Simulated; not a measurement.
**Ra2Si (antifluorite): response to moved atoms and strain**

How does Ra2Si (antifluorite) push back when it is distorted? Each run changes the relaxed cell in one way. This structure was made by substitution into a known type, so it needn't be the compound's stable form.

Program: an electronic-structure code. Level of theory: DFT PBE, scalar-relativistic, plane waves, PAW. These are calculated values, not measurements.

1 further run of the same task is left out (it didn't finish).

## (1) Starting point

The structure is cubic, space group Fm-3m (No. 225). Conventional cell: a = 8.205 Å, b = 8.205 Å, c = 8.205 Å, α = 90.00°, β = 90.00°, γ = 90.00°. Ra (site symmetry -43m) is surrounded by 4 Si at 3.55 Å. Si (site symmetry m-3m) is surrounded by 8 Ra at 3.55 Å.

Structure file:

```
Ra Si
1.0
     0.00000    4.10248    4.10248
     4.10248    0.00000    4.10248
     4.10248    4.10248    0.00000
Ra Si
2 1
Cartesian
  2.0512 2.0512 2.0512
  6.1537 6.1537 6.1537
  0.0000 0.0000 0.0000
```

This cell comes from an earlier session at PBE: 46.031 Å³/atom at -0.02 GPa, on a 8×8×8 mesh.

The changes: atom 3 (Si) moved 0.2 Å along y; atom 3 (Si) moved 0.2 Å along x; strain e1 = +0.01, atoms carried along; strain e3 = +0.03, atoms carried along; all atoms moved at random (σ = 0.15 Å), cell strained at random (1 %); all atoms moved at random (σ = 0.1 Å), cell strained at random (1 %).

## (2) Atom 3 (Si) moved 0.2 Å along y

input.yaml reads:

```yaml
crystal:
  lattice:
    - [0.0, 4.1024775129, 4.1024775129]
    - [4.1024775129, 0.0, 4.1024775129]
    - [4.1024775129, 4.1024775129, 0.0]
  atoms:
    - { symbol: Ra, position: [0.25, 0.25, 0.25] }
    - { symbol: Ra, position: [0.75, 0.75, 0.75] }
    - { symbol: Si, position: [0.0243755145, -0.0243755145, 0.0243755145] }
basis:
  ecutwfc: 600
  ecutrho_ratio: 5
kpoints:
  mp_grid: { grid: [8, 8, 8] }
hamiltonian:
  xc: pbe
scf:
  occupations: { method: gaussian, width: 0.05 }
output:
  forces: true
  stress: true
  eigenvalues: true
  write_density: true
  write_potential: true
  elf: true
  volumetric_format: npy
```

Started as:

```sh
$ dft run input.yaml --threads 2 --pin off --max-ram 3072MiB --backend cpu --events-out ev --progress --plain --runs-dir out
```

The log of the run, shortened:

```text
Warning: RAYON_NUM_THREADS=2 ignored (pool sized by the plan → 2); use --threads N
[...]
Pseudopotentials: kind: paw
Pseudopotential: Ra, paw, valence charge 20, recommended cutoff 540 eV (normal), Ra.paw
Pseudopotential: Si, paw, valence charge 4, recommended cutoff 420 eV (normal), Si.paw
Functional definition: PBE
[...]
Crystal: 3 atoms, lattice volume = 138.092 Å³
Basis set: ecut = 600 eV, 4645 PW (Γ), exchange–correlation on 108×108×108 points (8 copies of the dense FFT grid, shifted against one another)
Bands: 27, of which v1, the nominal top of the filled ones, is band 22 counted from 1 (21 counted from 0)
Symmetry: 8 space group operations
Space group: I4mm (ITA 107), of the structure as read, at distance tolerance 5.2e-5 Å
k-points: 59 of 512 (time reversal used)
[...]
SCF iter   1: F=—  HF=-31353.091944 eV  |F-HF|=—  |Δ(HF+E_count)|=         —  Δρ=2.12e-2  dr2=2.36e0  ethr=3.10e-3  ⟨swp⟩=7.7  Hψ=7989  notcnv=0
[...]
SCF iter   8: F=-31352.582322 eV  HF=-31352.582322 eV  |F-HF|=2.06e-8  |Δ(HF+E_count)|=   4.29e-7  Δρ=5.99e-6  dr2=4.42e-8  ethr=2.27e-10  ⟨swp⟩=17.7  Hψ=14295  notcnv=0
[...]
SCF converged after 8 iterations
Free energy (F): -31352.582322 eV
[...]
E sigma→0 (E₀):  -31352.582246 eV
Entropy (-TS):   -0.000153 eV (-0.051 meV/atom)
Fermi energy:    8.320767 eV
[...]
--- Forces (eV/Å), atoms counted from 1 ---
  atom   1  Ra     0.00000000     0.23248307     0.00000000
  atom   2  Ra     0.00000000     0.23248307    -0.00000000
  atom   3  Si     0.00000000    -0.46483769     0.00000000
[...]
--- Stress (GPa, compression-positive) ---
        0.237917      -0.000000       0.000000
       -0.000000       0.025982       0.000000
        0.000000       0.000000       0.237917
  P = ⅓ Tr σ = 0.1673 GPa (1.673 kbar)
--- Band table (eV; the first three rows and the last of 59) ---
  k-point 0: bands = ["-56.0664", "-56.0659", "-56.0603", "-56.0597", "-56.0592", "-56.0592", "-56.0458", "-56.0455", "-56.0441", "-56.0441", "-22.0846", "-21.9702", "-4.1229", "-4.1229", "-4.1175", "-3.5206", "-3.5205", "-3.5205", "1.7524", "6.9115", "6.9650", "6.9650", "8.0984", [...]
[...]
```

It took 19 s on 2 threads of an Arm CPU, shared host; peak memory 0.86 GiB.

In short: volume 46.031 Å³/atom, pressure 0.17 GPa, a metal on this mesh.

Forces on the atoms, as numbers:

| atom | x (eV/Å) | y (eV/Å) | z (eV/Å) |
| --- | --- | --- | --- |
| Ra1 | 0.000 | 0.232 | 0.000 |
| Ra2 | 0.000 | 0.232 | 0.000 |
| Si3 | 0.000 | -0.465 | 0.000 |

The maps below are laid out on this run's own conventional cell (a, b, c = 5.802, 5.802, 8.205 Å).

Density in a lattice plane of the grid's cell (edges 5.80 and 8.20 Å, at 0.000 of the third edge), which holds Ra and Si.

Ten even steps from '0' (0.01 e/Å³) to '9' (22.25 e/Å³):
```
0000000000000000
0000000000000000
0000000000000000
0000000242000000
0000001494100000
0000000242000000
0000000000000000
0000000000000000
0000000000000000
0000000000000000
0000000000000000
0000000000000000
0000000000000000
0000000242000000
0000001494100000
0000000242000000
0000000000000000
0000000000000000
0000000000000000
0000000000000000
```
Columns run along the first of these edges and rows up along the second, over one cell in 16 and 20 even steps from the bottom left corner. Atoms in the plane (fractional): Ra at (0.50, 0.25), Ra at (0.50, 0.75), Si at (0.00, 0.02).

ELF in the same plane.

Ten even steps from ' ' (0.01) to '@' (0.83):
```
**##@@@@##--..........--##@@@@##
@@@@@@##--..--**##**--..--##@@@@
@@%%##==..==##%%##%%##==..==##%%
####==..::####--..--####::..==##
++==::..==%%##      ##%%==..::==
--::....==%%%%--..--%%%%==....::
....    ::##%%%%##%%%%##::    ..
          ::++######++::        
              ......            
                                
              ......            
          ::++######++::        
::..    ::##%%%%##%%%%##::    ..
++==::..==%%%%--..--%%%%==..::==
%%##==..--%%##      ##%%--..==##
@@@@##--::**##--..--##**::--##@@
@@@@@@**::--##%%##%%##--::**@@@@
##%%@@@@++::--**##**--::++@@@@%%
++==%%@@##--..........--##@@%%==
++==%%@@%%++..      ..++%%@@%%==
```
Columns run along the first of these edges and rows up along the second, over one cell in 16 and 20 even steps from the bottom left corner. Atoms in the plane (fractional): Ra at (0.50, 0.25), Ra at (0.50, 0.75), Si at (0.00, 0.02).

Both are smooth fields of the valence electrons: close to the nuclei they are not physical.

Maxima of ELF outside the ion cores: 0.83 in the shell around Si, 1.1 Å from Si; 0.83 beside Si, off the lines to its neighbours, 1.2 Å from Si.

## (3) Atom 3 (Si) moved 0.2 Å along x

Edit input.yaml of step 2 so:

```diff
@@ -8,3 +8,3 @@
     - { symbol: Ra, position: [0.75, 0.75, 0.75] }
-    - { symbol: Si, position: [0.0243755145, -0.0243755145, 0.0243755145] }
+    - { symbol: Si, position: [-0.0243755145, 0.0243755145, 0.0243755145] }
 basis:
@@ -22,5 +22 @@
   eigenvalues: true
-  write_density: true
-  write_potential: true
-  elf: true
-  volumetric_format: npy
```

Started as:

```sh
$ dft run input.yaml --threads 2 --pin off --max-ram 3072MiB --backend cpu --events-out ev --progress --plain --runs-dir out
```

The log of the run, shortened:

```text
Warning: RAYON_NUM_THREADS=2 ignored (pool sized by the plan → 2); use --threads N
[...]
[... 4 set-up lines as earlier in the session ...]
[...]
Crystal: 3 atoms, lattice volume = 138.092 Å³
Basis set: ecut = 600 eV, 4645 PW (Γ), exchange–correlation on 108×108×108 points (8 copies of the dense FFT grid, shifted against one another)
Bands: 27, of which v1, the nominal top of the filled ones, is band 22 counted from 1 (21 counted from 0)
[... 2 set-up lines as earlier in the session ...]
k-points: 59 of 512 (time reversal used)
[...]
SCF iter   1: F=—  HF=-31353.091902 eV  |F-HF|=—  |Δ(HF+E_count)|=         —  Δρ=2.12e-2  dr2=2.36e0  ethr=3.10e-3  ⟨swp⟩=7.8  Hψ=7991  notcnv=0
[...]
SCF iter   8: F=-31352.582322 eV  HF=-31352.582322 eV  |F-HF|=2.04e-8  |Δ(HF+E_count)|=   4.37e-7  Δρ=6.01e-6  dr2=4.42e-8  ethr=2.27e-10  ⟨swp⟩=12.6  Hψ=8963  notcnv=0
[...]
SCF converged after 8 iterations
Free energy (F): -31352.582322 eV
[...]
E sigma→0 (E₀):  -31352.582246 eV
Entropy (-TS):   -0.000153 eV (-0.051 meV/atom)
Fermi energy:    8.320767 eV
[...]
--- Forces (eV/Å), atoms counted from 1 ---
  atom   1  Ra     0.23248173     0.00000000    -0.00000000
  atom   2  Ra     0.23248173     0.00000000     0.00000000
  atom   3  Si    -0.46483739    -0.00000000     0.00000000
[...]
--- Stress (GPa, compression-positive) ---
        0.025978       0.000000       0.000000
        0.000000       0.237912       0.000000
        0.000000       0.000000       0.237912
  P = ⅓ Tr σ = 0.1673 GPa (1.673 kbar)
--- Band table (eV; the first three rows and the last of 59) ---
[... band rows left out ...]
[...]
```

Run time: 14 s. Hardware: 2 threads of an Arm CPU, shared host; peak memory 0.85 GiB.

Read off: volume 46.031 Å³/atom, pressure 0.17 GPa, metallic.

Forces on the atoms, as numbers:

| atom | x (eV/Å) | y (eV/Å) | z (eV/Å) |
| --- | --- | --- | --- |
| Ra1 | 0.232 | 0.000 | 0.000 |
| Ra2 | 0.232 | 0.000 | 0.000 |
| Si3 | -0.465 | 0.000 | 0.000 |

## (4) Strain e1 = +0.01, atoms carried along

input.yaml reads:

```yaml
crystal:
  lattice:
    - [0.0, 4.1024775129, 4.1024775129]
    - [4.143502288, 0.0, 4.1024775129]
    - [4.143502288, 4.1024775129, 0.0]
  atoms:
    - { symbol: Ra, position: [0.25, 0.25, 0.25] }
    - { symbol: Ra, position: [0.75, 0.75, 0.75] }
    - { symbol: Si, position: [0.0, 0.0, 0.0] }
basis:
  ecutwfc: 600
  ecutrho_ratio: 5
kpoints:
  mp_grid: { grid: [8, 8, 8] }
hamiltonian:
  xc: pbe
scf:
  occupations: { method: gaussian, width: 0.05 }
output:
  forces: true
  stress: true
  eigenvalues: true
```

Started as:

```sh
$ dft run input.yaml --threads 2 --pin off --max-ram 3072MiB --backend cpu --events-out ev --progress --plain --runs-dir out
```

The log of the run, shortened:

```text
Warning: RAYON_NUM_THREADS=2 ignored (pool sized by the plan → 2); use --threads N
[...]
[... 4 set-up lines as earlier in the session ...]
[...]
Crystal: 3 atoms, lattice volume = 139.473 Å³
Basis set: ecut = 600 eV, 4653 PW (Γ), exchange–correlation on 108×108×108 points (8 copies of the dense FFT grid, shifted against one another)
Bands: 27, of which v1, the nominal top of the filled ones, is band 22 counted from 1 (21 counted from 0)
Symmetry: 16 space group operations
Space group: I4/mmm (ITA 139), of the structure as read, at distance tolerance 5.2e-5 Å
k-points: 59 of 512
[...]
SCF iter   1: F=—  HF=-31353.114384 eV  |F-HF|=—  |Δ(HF+E_count)|=         —  Δρ=2.08e-2  dr2=2.28e0  ethr=3.10e-3  ⟨swp⟩=7.4  Hψ=7847  notcnv=0
[...]
SCF iter   8: F=-31352.626309 eV  HF=-31352.626309 eV  |F-HF|=1.88e-9  |Δ(HF+E_count)|=   2.61e-7  Δρ=1.02e-6  dr2=2.30e-9  ethr=2.27e-10  ⟨swp⟩=12.5  Hψ=8258  notcnv=0
[...]
SCF converged after 8 iterations
Free energy (F): -31352.626309 eV
[...]
E sigma→0 (E₀):  -31352.626159 eV
Entropy (-TS):   -0.000299 eV (-0.100 meV/atom)
Fermi energy:    8.242584 eV
[...]
--- Forces (eV/Å), atoms counted from 1 ---
  atom   1  Ra    -0.00000000     0.00000000    -0.00000000
  atom   2  Ra     0.00000000    -0.00000000     0.00000000
  atom   3  Si     0.00000000    -0.00000000     0.00000000
[...]
--- Stress (GPa, compression-positive) ---
       -0.479981       0.000000      -0.000000
        0.000000      -0.064878      -0.000000
       -0.000000      -0.000000      -0.064878
  P = ⅓ Tr σ = -0.2032 GPa (-2.032 kbar)
--- Band table (eV; the first three rows and the last of 59) ---
[... band rows left out ...]
[...]
```

Wall time 9.5 s (2 threads of an Arm CPU, shared host); peak memory 0.91 GiB.

In short: volume 46.491 Å³/atom, pressure -0.20 GPa, metallic.

## (5) Strain e3 = +0.03, atoms carried along

Edit input.yaml of step 4 so:

```diff
@@ -2,5 +2,5 @@
   lattice:
-    - [0.0, 4.1024775129, 4.1024775129]
-    - [4.143502288, 0.0, 4.1024775129]
-    - [4.143502288, 4.1024775129, 0.0]
+    - [0.0, 4.1024775129, 4.2255518383]
+    - [4.1024775129, 0.0, 4.2255518383]
+    - [4.1024775129, 4.1024775129, 0.0]
   atoms:
```

Started as:

```sh
$ dft run input.yaml --threads 2 --pin off --max-ram 3072MiB --backend cpu --events-out ev --progress --plain --runs-dir out
```

The log of the run, shortened:

```text
Warning: RAYON_NUM_THREADS=2 ignored (pool sized by the plan → 2); use --threads N
[...]
[... 4 set-up lines as earlier in the session ...]
[...]
Crystal: 3 atoms, lattice volume = 142.235 Å³
Basis set: ecut = 600 eV, 4749 PW (Γ), exchange–correlation on 108×108×108 points (8 copies of the dense FFT grid, shifted against one another)
Bands: 27, of which v1, the nominal top of the filled ones, is band 22 counted from 1 (21 counted from 0)
[... 2 set-up lines as earlier in the session ...]
k-points: 59 of 512
[...]
SCF iter   1: F=—  HF=-31353.087411 eV  |F-HF|=—  |Δ(HF+E_count)|=         —  Δρ=2.03e-2  dr2=2.26e0  ethr=3.10e-3  ⟨swp⟩=7.5  Hψ=7861  notcnv=0
[...]
SCF iter   8: F=-31352.610328 eV  HF=-31352.610328 eV  |F-HF|=2.86e-9  |Δ(HF+E_count)|=   2.85e-7  Δρ=1.11e-6  dr2=3.46e-9  ethr=2.27e-10  ⟨swp⟩=12.6  Hψ=8106  notcnv=0
[...]
SCF converged after 8 iterations
Free energy (F): -31352.610328 eV
[...]
E sigma→0 (E₀):  -31352.610181 eV
Entropy (-TS):   -0.000295 eV (-0.098 meV/atom)
Fermi energy:    8.040072 eV
[...]
--- Forces (eV/Å), atoms counted from 1 ---
  atom   1  Ra     0.00000000    -0.00000000    -0.00000000
  atom   2  Ra    -0.00000000     0.00000000     0.00000000
  atom   3  Si    -0.00000000     0.00000000     0.00000000
[...]
--- Stress (GPa, compression-positive) ---
       -0.146196       0.000000      -0.000000
        0.000000      -0.146196      -0.000000
       -0.000000      -0.000000      -1.364236
  P = ⅓ Tr σ = -0.5522 GPa (-5.522 kbar)
--- Band table (eV; the first three rows and the last of 59) ---
[... band rows left out ...]
[...]
```

Run time: 9.6 s. Hardware: 2 threads of an Arm CPU, shared host; peak memory 0.91 GiB.

This gives: volume 47.412 Å³/atom, pressure -0.55 GPa, no gap.

## (6) All atoms moved at random (σ = 0.15 Å), cell strained at random (1 %)

input.yaml reads:

```yaml
crystal:
  lattice:
    - [-0.0285294805, 4.0822374805, 4.0978001858]
    - [4.0438989975, 0.0002563565, 4.0690143489]
    - [4.1099226821, 4.1194753282, -0.0657673282]
  atoms:
    - { symbol: Ra, position: [0.2281562368, 0.2679790381, 0.271002501] }
    - { symbol: Ra, position: [0.7685687983, 0.7388701266, 0.7501416738] }
    - { symbol: Si, position: [0.0032749649, -0.0068491647, -0.0211441748] }
basis:
  ecutwfc: 600
  ecutrho_ratio: 5
kpoints:
  mp_grid: { grid: [8, 8, 8] }
hamiltonian:
  xc: pbe
scf:
  occupations: { method: gaussian, width: 0.05 }
output:
  forces: true
  stress: true
  eigenvalues: true
```

Started as:

```sh
$ dft run input.yaml --threads 2 --pin off --max-ram 3072MiB --backend cpu --events-out ev --progress --plain --runs-dir out
```

The log of the run, shortened:

```text
Warning: RAYON_NUM_THREADS=2 ignored (pool sized by the plan → 2); use --threads N
[...]
[... 4 set-up lines as earlier in the session ...]
[...]
Crystal: 3 atoms, lattice volume = 138.092 Å³
Basis set: ecut = 600 eV, 4617 PW (Γ), exchange–correlation on 108×108×108 points (8 copies of the dense FFT grid, shifted against one another)
Bands: 27, of which v1, the nominal top of the filled ones, is band 22 counted from 1 (21 counted from 0)
Symmetry: 1 space group operations
Space group: P1 (ITA 1), of the structure as read, at distance tolerance 5.2e-5 Å
k-points: 260 of 512 (time reversal used)
[...]
SCF iter   1: F=—  HF=-31353.053158 eV  |F-HF|=—  |Δ(HF+E_count)|=         —  Δρ=2.14e-2  dr2=2.38e0  ethr=3.10e-3  ⟨swp⟩=7.7  Hψ=35037  notcnv=0
[...]
SCF iter   8: F=-31352.536077 eV  HF=-31352.536077 eV  |F-HF|=2.16e-8  |Δ(HF+E_count)|=   3.24e-7  Δρ=5.79e-6  dr2=5.64e-8  ethr=2.27e-10  ⟨swp⟩=12.9  Hψ=39116  notcnv=0
[...]
SCF converged after 8 iterations
Free energy (F): -31352.536077 eV
[...]
E sigma→0 (E₀):  -31352.535973 eV
Entropy (-TS):   -0.000210 eV (-0.070 meV/atom)
Fermi energy:    8.299393 eV
[...]
--- Forces (eV/Å), atoms counted from 1 ---
  atom   1  Ra    -0.51525123     0.02580909     0.05272959
  atom   2  Ra     0.09995981    -0.29136299    -0.12134376
  atom   3  Si     0.41526493     0.26553643     0.06861801
[...]
--- Stress (GPa, compression-positive) ---
        0.392244       0.120383       0.386188
        0.120383       0.212090      -0.259489
        0.386188      -0.259489       0.091713
  P = ⅓ Tr σ = 0.2320 GPa (2.320 kbar)
--- Band table (eV; the first three rows and the last of 260) ---
[... band rows left out ...]
[...]
```

It took 62 s on 2 threads of an Arm CPU, shared host; peak memory 1.6 GiB.

This gives: volume 46.031 Å³/atom, pressure 0.23 GPa, a metal on this mesh.

Forces on the atoms, as numbers:

| atom | x (eV/Å) | y (eV/Å) | z (eV/Å) |
| --- | --- | --- | --- |
| Ra1 | -0.515 | 0.026 | 0.053 |
| Ra2 | 0.100 | -0.291 | -0.121 |
| Si3 | 0.415 | 0.266 | 0.069 |

## (7) All atoms moved at random (σ = 0.1 Å), cell strained at random (1 %)

input.yaml reads:

```yaml
crystal:
  lattice:
    - [-0.0397911933, 4.2124397196, 4.1348982033]
    - [4.1313115561, -0.0122915901, 4.1073986]
    - [4.1089926727, 4.1626212329, 0.0100272934]
  atoms:
    - { symbol: Ra, position: [0.2526383637, 0.240854283, 0.2800720099] }
    - { symbol: Ra, position: [0.7535241452, 0.7394555419, 0.7396735043] }
    - { symbol: Si, position: [-0.0061625089, 0.0196901751, -0.0197455142] }
basis:
  ecutwfc: 600
  ecutrho_ratio: 5
kpoints:
  mp_grid: { grid: [8, 8, 8] }
hamiltonian:
  xc: pbe
scf:
  occupations: { method: gaussian, width: 0.05 }
output:
  forces: true
  stress: true
  eigenvalues: true
```

Started as:

```sh
$ dft run input.yaml --threads 2 --pin off --max-ram 3072MiB --backend cpu --events-out ev --progress --plain --runs-dir out
```

The log of the run, shortened:

```text
Warning: RAYON_NUM_THREADS=2 ignored (pool sized by the plan → 2); use --threads N
[...]
[... 4 set-up lines as earlier in the session ...]
[...]
Crystal: 3 atoms, lattice volume = 142.917 Å³
Basis set: ecut = 600 eV, 4773 PW (Γ), exchange–correlation on 108×108×108 points (8 copies of the dense FFT grid, shifted against one another)
Bands: 27, of which v1, the nominal top of the filled ones, is band 22 counted from 1 (21 counted from 0)
[... 2 set-up lines as earlier in the session ...]
k-points: 260 of 512 (time reversal used)
[...]
SCF iter   1: F=—  HF=-31353.031365 eV  |F-HF|=—  |Δ(HF+E_count)|=         —  Δρ=2.07e-2  dr2=2.34e0  ethr=3.10e-3  ⟨swp⟩=7.7  Hψ=34964  notcnv=0
[...]
SCF iter   9: F=-31352.530082 eV  HF=-31352.530082 eV  |F-HF|=1.09e-8  |Δ(HF+E_count)|=   2.13e-7  Δρ=2.73e-6  dr2=2.26e-8  ethr=2.27e-10  ⟨swp⟩=12.8  Hψ=38982  notcnv=0
[...]
SCF converged after 9 iterations
Free energy (F): -31352.530082 eV
[...]
E sigma→0 (E₀):  -31352.529984 eV
Entropy (-TS):   -0.000195 eV (-0.065 meV/atom)
Fermi energy:    7.964313 eV
[...]
--- Forces (eV/Å), atoms counted from 1 ---
  atom   1  Ra    -0.34491514    -0.42155317     0.18478178
  atom   2  Ra     0.28581609     0.03919960     0.07436833
  atom   3  Si     0.05909796     0.38240915    -0.25918431
[...]
--- Stress (GPa, compression-positive) ---
       -0.204553       0.121119      -0.228554
        0.121119      -0.853239      -0.409882
       -0.228554      -0.409882      -0.148344
  P = ⅓ Tr σ = -0.4020 GPa (-4.020 kbar)
--- Band table (eV; the first three rows and the last of 260) ---
[... band rows left out ...]
[...]
```

It took 66 s on 2 threads of an Arm CPU, shared host; peak memory 1.6 GiB.

Result: volume 47.639 Å³/atom, pressure -0.40 GPa, metallic.

Forces on the atoms, as numbers:

| atom | x (eV/Å) | y (eV/Å) | z (eV/Å) |
| --- | --- | --- | --- |
| Ra1 | -0.345 | -0.422 | 0.185 |
| Ra2 | 0.286 | 0.039 | 0.074 |
| Si3 | 0.059 | 0.382 | -0.259 |

## (8) Results

| change | change of free energy (meV/atom) | largest force (eV/Å) | largest change of stress (GPa) |
| --- | --- | --- | --- |
| atom 3 (Si) moved 0.2 Å along y | 15.38 | 0.465 | 0.25 |
| atom 3 (Si) moved 0.2 Å along x | 15.38 | 0.465 | 0.25 |
| strain e1 = +0.01, atoms carried along | 0.72 | 0.000 | 0.46 |
| strain e3 = +0.03, atoms carried along | 6.04 | 0.000 | 1.35 |
| all atoms moved at random (σ = 0.15 Å), cell strained at random (1 %) | 30.79 | 0.519 | 0.41 |
| all atoms moved at random (σ = 0.1 Å), cell strained at random (1 %) | 32.79 | 0.575 | 0.84 |

Moving atom 3 by 0.20 Å meets a restoring force of 0.465 eV/Å along the move, a force constant of about 2.3 eV/Å². The strain e1 = +0.01 changes that stress component by -0.46 GPa (compression positive), a ratio of 46 GPa; that is a secant over a finite strain with the atoms carried along, not the elastic constant. The strain e3 = +0.03 changes that stress component by -1.35 GPa (compression positive), a ratio of 45 GPa; that is a secant over a finite strain with the atoms carried along, not the elastic constant. No change lowers the energy by more than 0.5 meV/atom; other distortions weren't tried. Spin–orbit coupling is left out, though the cell holds Ra; in elements this heavy it can shift levels and gaps by tenths of an eV.
